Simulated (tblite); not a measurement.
# SiHI3 (SMILES [H][Si](I)(I)I) at IPEA1-xTB

What is the solvation energy at fixed shape (GBSA, acetone) of SiHI3 at IPEA1-xTB? 

The results are computed with tblite 0.8.0.

7 further runs of the same task are left out: 1 that didn't finish, 6 set aside as unsound or not needed.

### Step 1. Starting point

The species is SiHI3 (5 atoms), meant as a singlet with charge 0. As SMILES, `[H][Si](I)(I)I`. The coordinates come from a GFN2-xTB relaxation.

Bond lengths: Si1–I3 2.459 Å, Si1–I4 2.459 Å, Si1–I5 2.459 Å, Si1–H2 1.443 Å. Angles: I3–Si1–I4 110.0°, I3–Si1–I5 110.1°, I4–Si1–I5 110.1°, H2–Si1–I3 108.9°, H2–Si1–I4 108.8°, H2–Si1–I5 108.9°.

### Step 2. The response to a field at IPEA1-xTB

Contents of calc.py:

```python
import json
import numpy as np
from tblite.interface import Calculator
from tblite.library import ffi
from tblite.interface import symbols_to_numbers

geometry = """
Si     0.000640    -0.001920     0.188880
H      0.004400    -0.013230     1.631360
I      2.325290     0.010290    -0.614100
I     -1.169230     2.017870    -0.586210
I     -1.161090    -2.013010    -0.619940
"""
lines = [l.split() for l in geometry.strip().splitlines()]
symbols = [l[0] for l in lines]
numbers = np.array(symbols_to_numbers(symbols))
positions = np.array([l[1:4] for l in lines], float) / 0.52917721

def dipole(field):
    xtb = Calculator("IPEA1-xTB", numbers, positions, charge=0, uhf=0)
    xtb.set("verbosity", 0)
    xtb.set("accuracy", 0.01)
    xtb.set("mixer-damping", 0.6)
    xtb.add("spin-polarization", 1.0)
    xtb.add("electric-field", ffi.new("double[3]", list(field)))
    return xtb.singlepoint()

F = 0.002  # field step, atomic units
res = dipole([0.0, 0.0, 0.0])
alpha = np.array([(dipole(F * v).get('dipole') - dipole(-F * v).get('dipole')) / (2 * F) for v in np.eye(3)])
print(f"E = {res.get('energy'):.8f} Eh")
print("polarizability tensor (bohr^3)")
for row in alpha:
    print("".join(f"{v:12.4f}" for v in row))
w = np.linalg.eigvalsh((alpha + alpha.T) / 2)
print("principal values", np.round(w, 3), " isotropic %.3f" % w.mean())
out = {k: np.asarray(res.get(k)).tolist() for k in ("energy", "gradient", "charges", "dipole", "orbital-energies", "orbital-occupations")}
out.update(symbols=symbols, positions=(positions * 0.529177210903).tolist(), alpha=alpha.tolist())
json.dump(out, open("results.json", "w"))
```

Launch:

```
python calc.py
```

Log:

```text
E = -14.54129466 Eh
polarizability tensor (bohr^3)
    190.7205      0.0129     -0.1024
      0.0129    190.7306      0.2549
     -0.1034      0.2549    160.2900
principal values [160.288 190.713 190.74 ]  isotropic 180.580
```

It took 0.18 s on 1 thread of Intel Xeon Platinum 8488C (Sapphire Rapids), shared host.

### Step 3. The polarisability at IPEA1-xTB (GBSA acetone)

Contents of calc.py:

```python
import json
import numpy as np
from tblite.interface import Calculator
from tblite.library import ffi
from tblite.interface import symbols_to_numbers

geometry = """
Si     0.000640    -0.001920     0.188880
H      0.004400    -0.013230     1.631360
I      2.325290     0.010290    -0.614100
I     -1.169230     2.017870    -0.586210
I     -1.161090    -2.013010    -0.619940
"""
lines = [l.split() for l in geometry.strip().splitlines()]
symbols = [l[0] for l in lines]
numbers = np.array(symbols_to_numbers(symbols))
positions = np.array([l[1:4] for l in lines], float) / 0.52917721

def dipole(field):
    tb = Calculator("IPEA1-xTB", numbers, positions, charge=0, uhf=0)
    tb.set("verbosity", 0)
    tb.set("accuracy", 0.01)
    tb.add("spin-polarization", 1.0)
    tb.add("gbsa-solvation", "acetone")
    tb.add("electric-field", ffi.new("double[3]", list(field)))
    return tb.singlepoint()

F = 0.001  # field step, atomic units
result = dipole([0.0, 0.0, 0.0])
alpha = np.array([(dipole(F * v).get('dipole') - dipole(-F * v).get('dipole')) / (2 * F) for v in np.eye(3)])
print(f"E = {result.get('energy'):.8f} Eh")
print("polarizability tensor (bohr^3)")
for row in alpha:
    print("".join(f"{v:12.4f}" for v in row))
w = np.linalg.eigvalsh((alpha + alpha.T) / 2)
print("principal values", np.round(w, 3), " isotropic %.3f" % w.mean())
out = {k: np.asarray(result.get(k)).tolist() for k in ("energy", "gradient", "charges", "dipole", "orbital-energies", "orbital-occupations")}
out.update(symbols=symbols, positions=(positions * 0.529177210903).tolist(), alpha=alpha.tolist())
json.dump(out, open("results.json", "w"))
```

Launch:

```
python calc.py
```

Log:

```text
E = -14.53968778 Eh
polarizability tensor (bohr^3)
    193.7019      0.0142     -0.1101
      0.0142    193.7132      0.2708
     -0.1103      0.2709    161.4337
principal values [161.431 193.694 193.724]  isotropic 182.950
```

It took 0.18 s on 1 thread of Intel Xeon Platinum 8488C (Sapphire Rapids), shared host.

### Step 4. Results

At IPEA1-xTB:

| quantity | value |
| --- | --- |
| gas phase: total energy | -14.54129 Eh |
| gas phase: dipole moment | 0.33 D |
| gas phase: HOMO energy | -10.85 eV |
| gas phase: LUMO energy | -4.89 eV |
| gas phase: HOMO–LUMO gap | 5.96 eV |
| gas phase: largest force on an atom | 0.590 eV/Å |
| gas phase: mean static polarisability | 180.6 bohr³ |
| GBSA, acetone: total energy | -14.53969 Eh |
| GBSA, acetone: dipole moment | 0.34 D |
| GBSA, acetone: HOMO energy | -10.86 eV |
| GBSA, acetone: LUMO energy | -4.89 eV |
| GBSA, acetone: HOMO–LUMO gap | 5.96 eV |
| GBSA, acetone: largest force on an atom | 0.589 eV/Å |
| GBSA, acetone: mean static polarisability | 182.9 bohr³ |
| energy change from gas to solvent at fixed shape | 0.044 eV |

In words: The solvent model (GBSA, acetone) raises the energy by 0.04 eV (4.2 kJ/mol) at the same shape. The largest force (GBSA, acetone) is 0.59 eV/Å: the shape isn't a stationary point for this species at this level. The largest force (gas phase) is 0.59 eV/Å: the shape isn't a stationary point for this species at this level.
